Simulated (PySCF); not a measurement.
**C₃H₇BF₂: spin-spin couplings at several levels of theory**

How much do the spin-spin couplings of C₃H₇BF₂ (`C[C@@H](BF)CF`) depend on the level of theory, and what does each level cost?

Computed with PySCF 2.14.0, with density-fitted response routines of our own, on a single molecule in the gas phase. Atoms are numbered from 0 throughout.

## 1. Starting geometry

13 atoms, charge 0, multiplicity 1; geometry from: GFN2-xTB. The atoms were then displaced at random by about 0.01 Å, so the start is not that level's minimum.

Bonds of the start (Å): C0–C1 1.51, C1–B2 1.58, B2–F3 1.35, C1–C4 1.53, C4–F5 1.36, C0–H6 1.10, C0–H7 1.10, C0–H8 1.10, C1–H9 1.08, B2–H10 1.19, C4–H11 1.11, C4–H12 1.12.

## 2. Optimising the geometry at PBE0-D3(BJ)/def2-SVP

The job: settings as JSON, then the geometry in Å.

```
{"job": {"xc": "PBE0", "basis": "def2-SVP", "d3": "d3bj", "grid": 1, "shake": 0.01, "kind": "geom"}, "charge": 0, "multiplicity": 1}
C     -0.404830     1.313300     0.170200
C      0.080860    -0.004930    -0.396170
B      1.567760    -0.253860     0.068690
F      2.577980     0.399790    -0.547770
C     -0.876080    -1.120510     0.011300
F     -0.441840    -2.323450    -0.458860
H      0.225430     2.151190    -0.159750
H     -1.422540     1.539500    -0.185500
H     -0.432620     1.323440     1.272920
H      0.057400     0.068060    -1.477520
H      1.902550    -0.948550     0.975150
H     -0.923290    -1.209180     1.117650
H     -1.904980    -0.951680    -0.400660
```

Command:

```bash
$ OMP_NUM_THREADS=1 python probes_run.py task.json out
```

The driver reads the jobs from task.json and runs them one after another.

Output:

```text
step   0  E = -342.49038516  max force = 0.017665
step   1  E = -342.49233967  max force = 0.006463
step   2  E = -342.49276437  max force = 0.003191
step   3  E = -342.49286608  max force = 0.002178
step   4  E = -342.49290238  max force = 0.003042
step   5  E = -342.49295598  max force = 0.000728
step   6  E = -342.49297353  max force = 0.000440
step   7  E = -342.49300213  max force = 0.001396
step   8  E = -342.49301355  max force = 0.001558
step   9  E = -342.49302079  max force = 0.000877
step  10  E = -342.49301685  max force = 0.000337
step  11  E = -342.49301749  max force = 0.000221
step  12  E = -342.49302030  max force = 0.000244
optimisation converged
```

It took 59 s on 1 thread of Arm Neoverse V1, shared host; peak memory 0.5 GiB.

Step by step:

| step | energy from step 0 (eV) | largest force component (eV/Å) |
| --- | --- | --- |
| 0 | 0.0000 | 0.9084 |
| 1 | -0.0532 | 0.3323 |
| 2 | -0.0647 | 0.1641 |
| 3 | -0.0675 | 0.1120 |
| 4 | -0.0685 | 0.1564 |
| 5 | -0.0700 | 0.0374 |
| 6 | -0.0704 | 0.0226 |
| 7 | -0.0712 | 0.0718 |
| 8 | -0.0715 | 0.0801 |
| 9 | -0.0717 | 0.0451 |
| 10 | -0.0716 | 0.0173 |
| 11 | -0.0716 | 0.0114 |
| 12 | -0.0717 | 0.0125 |

Close pairs (by a distance rule), those that changed most:

| bond | before (Å) | after (Å) | change (Å) |
| --- | --- | --- | --- |
| B2–F3 | 1.352 | 1.324 | -0.028 |
| B2–H10 | 1.190 | 1.213 | +0.023 |
| C1–H9 | 1.084 | 1.104 | +0.020 |
| C0–C1 | 1.515 | 1.534 | +0.019 |
| C4–H12 | 1.121 | 1.104 | -0.017 |
| C4–F5 | 1.363 | 1.378 | +0.015 |
| C1–C4 | 1.525 | 1.515 | -0.011 |
| C4–H11 | 1.111 | 1.105 | -0.006 |

The next job starts from the end point, and lists it.

| at the end point | value |
| --- | --- |
| point group (found at 0.08 Å tolerance) | C1 |
| rotational constants (GHz, main isotopes) | 4.081, 2.633, 1.732 |
| dipole moment (D) | 2.40 |

## 3. Indirect couplings: HF/pcJ-1

The job: settings as JSON, then the geometry in Å.

```
{"job": {"kind": "j", "xc": "HF", "basis": "pcJ-1"}, "charge": 0, "multiplicity": 1}
C     -0.317168     1.370436     0.180988
C     -0.010193    -0.004889    -0.424692
B      1.508629    -0.339164    -0.190101
F      2.397610    -0.118656    -1.145558
C     -0.878673    -1.077259     0.199427
F     -0.482672    -2.317353    -0.251260
H      0.241277     2.169654    -0.327898
H     -1.389077     1.613393     0.095331
H     -0.055985     1.410271     1.251407
H     -0.209420     0.025717    -1.510129
H      1.932769    -0.744194     0.872209
H     -0.786055    -1.063652     1.300422
H     -1.944081    -0.939869    -0.057256
```

Level: HF/pcJ-1 indirect spin-spin coupling, non-relativistic, gas phase.

Output:

```text
final grid: 105648 points
cycle   1  E = -341.1703128929  dE =  7.847e-01  |g| = 6.948e-01  |ddm| = 2.619e+00
cycle   2  E = -341.2594908460  dE = -8.918e-02  |g| = 4.130e-01  |ddm| = 6.151e-01
cycle   3  E = -341.2848962069  dE = -2.541e-02  |g| = 6.709e-02  |ddm| = 2.422e-01
cycle   4  E = -341.2862943416  dE = -1.398e-03  |g| = 1.425e-02  |ddm| = 7.094e-02
cycle   5  E = -341.2863668337  dE = -7.249e-05  |g| = 3.424e-03  |ddm| = 1.964e-02
cycle   6  E = -341.2863718616  dE = -5.028e-06  |g| = 9.553e-04  |ddm| = 5.373e-03
cycle   7  E = -341.2863723244  dE = -4.627e-07  |g| = 2.543e-04  |ddm| = 1.845e-03
cycle   8  E = -341.2863723550  dE = -3.061e-08  |g| = 7.711e-05  |ddm| = 4.831e-04
cycle   9  E = -341.2863723569  dE = -1.931e-09  |g| = 2.624e-05  |ddm| = 9.412e-05
cycle  10  E = -341.2863723571  dE = -1.952e-10  |g| = 6.139e-06  |ddm| = 3.100e-05
converged SCF energy = -341.2863723571

Indirect spin-spin couplings (Hz)
  i      j    bonds     total        FC       PSO       DSO        SD
  0 C    1 C    1     54.095    54.024    -0.137     0.209         -
  0 C    2 B    2     -6.386    -6.330    -0.058     0.054    -0.052
  0 C    3 F    3      3.369     2.997     0.622    -0.121    -0.128
  0 C    4 C    2     -3.934    -3.892    -0.076     0.035         -
  0 C    5 F    3     23.610    25.036    -1.634    -0.310     0.518
  0 C    6 H    1    164.793   163.222     0.964     0.607         -
  0 C    7 H    1    163.110   161.517     0.977     0.616         -
  0 C    8 H    1    158.488   156.829     1.029     0.630         -
  0 C    9 H    2    -14.788   -14.857     0.188    -0.119         -
  0 C   10 H    3     -0.600    -0.606     0.074    -0.068         -
  0 C   11 H    3      2.322     2.276    -0.030     0.076         -
  0 C   12 H    3      1.487     1.479     0.017    -0.009         -
  1 C    2 B    1     82.509    83.133    -1.545     0.324     0.598
  1 C    3 F    2     24.739    28.755    -5.120    -0.011     1.116
  1 C    4 C    1     65.882    66.537    -0.922     0.266         -
  1 C    5 F    2     32.672    32.637    -0.940     0.010     0.965
  1 C    6 H    2     -9.006    -9.094     0.181    -0.093         -
  1 C    7 H    2    -11.935   -12.022     0.188    -0.100         -
  1 C    8 H    2     -9.496    -9.631     0.226    -0.091         -
  1 C    9 H    1    154.803   152.867     0.839     1.097         -
  1 C   10 H    2     16.353    16.495    -0.130    -0.013         -
  1 C   11 H    2     -7.976    -7.929    -0.003    -0.045         -
  1 C   12 H    2     -8.965    -8.876    -0.014    -0.075         -
  2 B    3 F    1    -48.685    11.914   -57.989     0.478    -3.088
  2 B    4 C    2     -7.491    -7.399    -0.106     0.077    -0.063
  2 B    5 F    3      6.848     6.572     0.379     0.242    -0.345
  2 B    6 H    3      2.477     2.404    -0.068     0.128     0.013
  2 B    7 H    3     12.385    12.312     0.516    -0.451     0.007
  2 B    8 H    3      4.207     4.193    -0.242     0.236     0.021
  2 B    9 H    2    -16.577   -16.576    -0.109     0.009     0.099
  2 B   10 H    1    171.573   171.668    -1.464     1.084     0.285
  2 B   11 H    3      3.949     4.109    -0.321     0.171    -0.010
  2 B   12 H    3     11.700    11.684     0.482    -0.474     0.007
  3 F    4 C    3      8.283     8.922     0.042    -0.213    -0.468
  3 F    5 F    4      1.613    -0.378     3.168    -0.376    -0.800
  3 F    6 H    4     -0.302    -0.804     0.217     0.140     0.146
  3 F    7 H    4      1.500     1.461     1.270    -1.217    -0.013
  3 F    8 H    4     -0.515    -0.676     0.905    -0.745    -0.000
  3 F    9 H    3      9.564    11.511    -1.948     0.193    -0.192
  3 F   10 H    2     70.697    77.126    -5.152    -1.224    -0.053
  3 F   11 H    4     -2.347    -1.401     0.208    -1.060    -0.095
  3 F   12 H    4      4.601     4.704     1.134    -1.282     0.045
  4 C    5 F    1   -121.425  -173.077    28.458     0.698    22.496
  4 C    6 H    3     18.555    18.518     0.401    -0.365         -
  4 C    7 H    3      6.080     6.016    -0.081     0.146         -
  4 C    8 H    3      2.873     2.862    -0.074     0.085         -
  4 C    9 H    2    -15.732   -15.595    -0.145     0.009         -
  4 C   10 H    3      1.014     1.053    -0.138     0.099         -
  4 C   11 H    1    185.811   185.158    -0.375     1.028         -
  4 C   12 H    1    189.642   189.013    -0.374     1.003         -
  5 F    6 H    4      5.576     5.452     1.338    -1.330     0.116
  5 F    7 H    4     -3.601    -3.358     0.740    -1.108     0.125
  5 F    8 H    4     -3.569    -3.347     0.814    -1.036    -0.000
  5 F    9 H    3      1.504     0.428     1.617    -0.192    -0.348
  5 F   10 H    4      1.075     0.702     0.503     0.130    -0.260
  5 F   11 H    2     62.351    58.710     9.197    -1.207    -4.349
  5 F   12 H    2     64.516    60.683     9.435    -1.262    -4.340
  6 H    7 H    2    -30.372   -30.396     2.469    -2.446         -
  6 H    8 H    2    -29.289   -29.321     2.452    -2.419         -
  6 H    9 H    3      6.540     6.605     0.086    -0.151         -
  6 H   11 H    4     -1.107    -1.063     1.451    -1.494         -
  6 H   12 H    4     -1.224    -1.161     1.320    -1.383         -
  7 H    8 H    2    -28.879   -28.912     2.412    -2.379         -
  7 H    9 H    3      6.433     6.528     0.333    -0.428         -
  7 H   10 H    4     -1.063    -1.008     1.274    -1.329         -
  7 H   11 H    4     -0.710    -0.652     0.091    -0.150         -
  7 H   12 H    4     -0.351    -0.417    -1.172     1.237         -
  8 H    9 H    3     19.867    19.919     2.594    -2.645         -
  8 H   10 H    4     -0.414    -0.447    -0.646     0.679         -
  8 H   11 H    4     -0.570    -0.651    -1.316     1.397         -
  8 H   12 H    4     -0.561    -0.470     0.656    -0.747         -
  9 H   10 H    3      4.315     4.417     1.849    -1.952         -
  9 H   11 H    3     17.016    17.129     2.588    -2.701         -
  9 H   12 H    3      8.630     8.683    -0.066     0.013         -
 10 H   11 H    4     -0.193    -0.246    -0.999     1.052         -
 10 H   12 H    4     -0.596    -0.512     1.432    -1.517         -
 11 H   12 H    2    -23.267   -23.281     1.952    -1.938         -
```

It took 28 s on 1 thread of Arm Neoverse V1, shared host; peak memory 0.85 GiB.

A choice of the couplings up to four bonds, sorted by the number of bonds, with means over like pairs; isotopes 11B, 13C, 19F, 1H:

| pair | bonds | J (Hz) | Fermi contact (Hz) | dihedral (°) |
| --- | --- | --- | --- | --- |
| C4–H12 | 1 | 189.6 | 189.0 | – |
| C4–H11 | 1 | 185.8 | 185.2 | – |
| B2–H10 | 1 | 171.6 | 171.7 | – |
| C0–H6 | 1 | 162.1 | 160.5 | – |
| C1–H9 | 1 | 154.8 | 152.9 | – |
| C4–F5 | 1 | -121.4 | -173.1 | – |
| C1–B2 | 1 | 82.5 | 83.1 | – |
| C1–C4 | 1 | 65.9 | 66.5 | – |
| C0–C1 | 1 | 54.1 | 54.0 | – |
| F3–H10 | 2 | 70.7 | 77.1 | – |
| F5–H12 | 2 | 64.5 | 60.7 | – |
| F5–H11 | 2 | 62.4 | 58.7 | – |
| C1–F5 | 2 | 32.7 | 32.6 | – |
| H6–H7 | 2 | -29.5 | -29.5 | – |
| C1–F3 | 2 | 24.7 | 28.8 | – |
| H11–H12 | 2 | -23.3 | -23.3 | – |
| B2–H9 | 2 | -16.6 | -16.6 | – |
| C1–H10 | 2 | 16.4 | 16.5 | – |
| C0–F5 | 3 | 23.6 | 25.0 | -173 |
| H9–H11 | 3 | 17.0 | 17.1 | -174 |
| B2–H12 | 3 | 11.7 | 11.7 | -173 |
| H6–H9 | 3 | 10.9 | 11.0 | – |
| F3–H9 | 3 | 9.6 | 11.5 | 22 |
| C4–H6 | 3 | 9.2 | 9.1 | – |
| H9–H12 | 3 | 8.6 | 8.7 | -53 |
| F3–C4 | 3 | 8.3 | 8.9 | 141 |
| B2–F5 | 3 | 6.8 | 6.6 | -53 |
| F3–H12 | 4 | 4.6 | 4.7 | – |
| F3–H11 | 4 | -2.3 | -1.4 | – |
| F3–F5 | 4 | 1.6 | -0.4 | – |
| F5–H10 | 4 | 1.1 | 0.7 | – |

The spin-dipole term was solved for some atoms only; pairs without it lack that part.

Quadrupole couplings from the field gradients of the same density:

| atom | isotope | eQq/h (MHz) | η |
| --- | --- | --- | --- |
| B2 | 11B | 4.533 | 0.54 |

## 4. Spin-spin couplings: LDA/pcJ-1

Settings changed since step 3:

```diff
@@ -1,2 +1,2 @@
-{"job": {"kind": "j", "xc": "HF", "basis": "pcJ-1"}, "charge": 0, "multiplicity": 1}
+{"job": {"kind": "j", "xc": "LDA", "basis": "pcJ-1"}, "charge": 0, "multiplicity": 1}
 C     -0.317168     1.370436     0.180988
```

Level: LDA/pcJ-1 indirect spin-spin coupling, non-relativistic, gas phase.

Output:

```text
coarse grid: 10856 points
cycle   1  E = -340.3341595231  dE =  2.854e-01  |g| = 6.840e-01  |ddm| = 2.754e+00
cycle   2  E = -340.1724560916  dE =  1.617e-01  |g| = 1.200e+00  |ddm| = 1.541e+00
cycle   3  E = -340.4205945742  dE = -2.481e-01  |g| = 1.455e-01  |ddm| = 9.903e-01
cycle   4  E = -340.4228318542  dE = -2.237e-03  |g| = 9.856e-02  |ddm| = 1.559e-01
cycle   5  E = -340.4246434964  dE = -1.812e-03  |g| = 1.187e-02  |ddm| = 7.154e-02
cycle   6  E = -340.4246713216  dE = -2.783e-05  |g| = 4.809e-03  |ddm| = 1.362e-02
cycle   7  E = -340.4246760057  dE = -4.684e-06  |g| = 9.283e-04  |ddm| = 3.784e-03
final grid: 105648 points
cycle   8  E = -340.4622913079  dE = -1.789e-04  |g| = 8.392e-03  |ddm| = 2.145e-02
cycle   9  E = -340.4622678968  dE =  2.341e-05  |g| = 1.390e-02  |ddm| = 1.354e-02
cycle  10  E = -340.4623013627  dE = -3.347e-05  |g| = 1.815e-03  |ddm| = 9.716e-03
cycle  11  E = -340.4623015661  dE = -2.034e-07  |g| = 1.139e-03  |ddm| = 2.140e-03
cycle  12  E = -340.4623018270  dE = -2.608e-07  |g| = 1.119e-04  |ddm| = 9.560e-04
cycle  13  E = -340.4623018291  dE = -2.077e-09  |g| = 5.400e-05  |ddm| = 1.240e-04
cycle  14  E = -340.4623018295  dE = -4.266e-10  |g| = 6.664e-06  |ddm| = 3.765e-05
converged SCF energy = -340.4623018295

Indirect spin-spin couplings (Hz)
  i      j    bonds     total        FC       PSO       DSO        SD
  0 C    1 C    1     17.137    16.930    -0.008     0.214         -
  0 C    2 B    2     -0.238    -0.121    -0.111     0.055    -0.061
  0 C    3 F    3      0.947     0.367     0.854    -0.122    -0.152
  0 C    4 C    2      2.782     2.865    -0.118     0.035         -
  0 C    5 F    3      9.771    12.656    -2.953    -0.311     0.380
  0 C    6 H    1    104.609   102.808     1.162     0.639         -
  0 C    7 H    1    104.951   103.115     1.186     0.650         -
  0 C    8 H    1     99.663    97.784     1.218     0.661         -
  0 C    9 H    2     -2.725    -2.841     0.228    -0.112         -
  0 C   10 H    3     -0.102    -0.105     0.069    -0.066         -
  0 C   11 H    3      1.613     1.563    -0.028     0.077         -
  0 C   12 H    3      0.677     0.672     0.012    -0.007         -
  1 C    2 B    1     42.971    44.370    -2.086     0.333     0.355
  1 C    3 F    2      1.742     9.173    -8.052    -0.011     0.633
  1 C    4 C    1     23.145    24.035    -1.162     0.272         -
  1 C    5 F    2     12.891    13.473    -1.536     0.011     0.942
  1 C    6 H    2      0.388     0.257     0.217    -0.087         -
  1 C    7 H    2     -2.487    -2.622     0.229    -0.094         -
  1 C    8 H    2     -0.697    -0.895     0.281    -0.083         -
  1 C    9 H    1     98.858    96.744     0.990     1.124         -
  1 C   10 H    2     14.358    14.563    -0.197    -0.008         -
  1 C   11 H    2      0.513     0.585    -0.036    -0.037         -
  1 C   12 H    2     -0.351    -0.228    -0.055    -0.068         -
  2 B    3 F    1   -232.078  -150.360   -80.542     0.487    -1.662
  2 B    4 C    2     -0.551    -0.429    -0.128     0.078    -0.071
  2 B    5 F    3     12.440    11.854     0.685     0.242    -0.341
  2 B    6 H    3      1.275     1.205    -0.068     0.128     0.010
  2 B    7 H    3      9.173     9.078     0.524    -0.450     0.021
  2 B    8 H    3      2.742     2.758    -0.268     0.238     0.014
  2 B    9 H    2     -4.685    -4.572    -0.204     0.020     0.071
  2 B   10 H    1    126.187   126.216    -1.687     1.144     0.514
  2 B   11 H    3      3.009     3.224    -0.377     0.176    -0.014
  2 B   12 H    3      9.047     9.022     0.476    -0.471     0.021
  3 F    4 C    3      5.200     6.048    -0.004    -0.215    -0.628
  3 F    5 F    4      6.758     1.769     6.411    -0.378    -1.044
  3 F    6 H    4      0.268    -0.433     0.286     0.144     0.271
  3 F    7 H    4      0.373     0.338     1.281    -1.216    -0.030
  3 F    9 H    3     10.529    13.169    -2.725     0.203    -0.118
  3 F   10 H    2     50.834    59.823    -8.425    -1.215     0.651
  3 F   11 H    4     -2.500    -0.924    -0.325    -1.061    -0.190
  3 F   12 H    4      4.768     4.993     0.976    -1.281     0.080
  4 C    5 F    1   -238.678  -291.515    31.161     0.701    20.975
  4 C    6 H    3     15.464    15.421     0.406    -0.364         -
  4 C    7 H    3      4.909     4.844    -0.082     0.147         -
  4 C    8 H    3      1.760     1.756    -0.083     0.087         -
  4 C    9 H    2     -3.125    -2.934    -0.207     0.016         -
  4 C   10 H    3      1.698     1.754    -0.156     0.100         -
  4 C   11 H    1    115.598   114.942    -0.426     1.082         -
  4 C   12 H    1    119.223   118.583    -0.416     1.056         -
  5 F    6 H    4      4.894     4.911     1.156    -1.328     0.156
  5 F    7 H    4     -2.014    -1.598     0.603    -1.108     0.089
  5 F    8 H    4     -2.147    -1.717     0.605    -1.035    -0.000
  5 F    9 H    3      4.722     3.275     1.865    -0.179    -0.239
  5 F   10 H    4      0.926     0.474     0.559     0.137    -0.245
  5 F   11 H    2     37.558    30.721    10.979    -1.178    -2.964
  5 F   12 H    2     41.511    34.482    11.230    -1.235    -2.966
  6 H    7 H    2     -9.655    -9.751     2.490    -2.394         -
  6 H    8 H    2     -8.894    -8.998     2.469    -2.365         -
  6 H    9 H    3      3.450     3.500     0.076    -0.126         -
  6 H   11 H    4     -0.333    -0.301     1.455    -1.487         -
  6 H   12 H    4     -0.488    -0.432     1.320    -1.375         -
  7 H    8 H    2     -8.918    -9.023     2.431    -2.325         -
  7 H    9 H    3      3.584     3.662     0.326    -0.404         -
  7 H   10 H    4     -0.824    -0.781     1.280    -1.323         -
  7 H   11 H    4     -0.186    -0.135     0.088    -0.138         -
  8 H    9 H    3     13.073    13.100     2.602    -2.628         -
  8 H   10 H    4     -0.192    -0.222    -0.657     0.688         -
  8 H   12 H    4     -0.193    -0.112     0.655    -0.736         -
  9 H   10 H    3      2.660     2.765     1.836    -1.940         -
  9 H   11 H    3     10.422    10.536     2.568    -2.682         -
  9 H   12 H    3      5.335     5.382    -0.089     0.041         -
 10 H   12 H    4     -0.478    -0.399     1.430    -1.510         -
 11 H   12 H    2     -6.120    -6.175     1.912    -1.858         -
```

It took 21 s on 1 thread of Arm Neoverse V1, shared host; peak memory 0.76 GiB.

This run: J(C4,F5) -238.7 Hz, J(B2,F3) -232.1 Hz, J(B2,H10) 126.2 Hz (means over like pairs).

(Continued in part 2 of 4.)
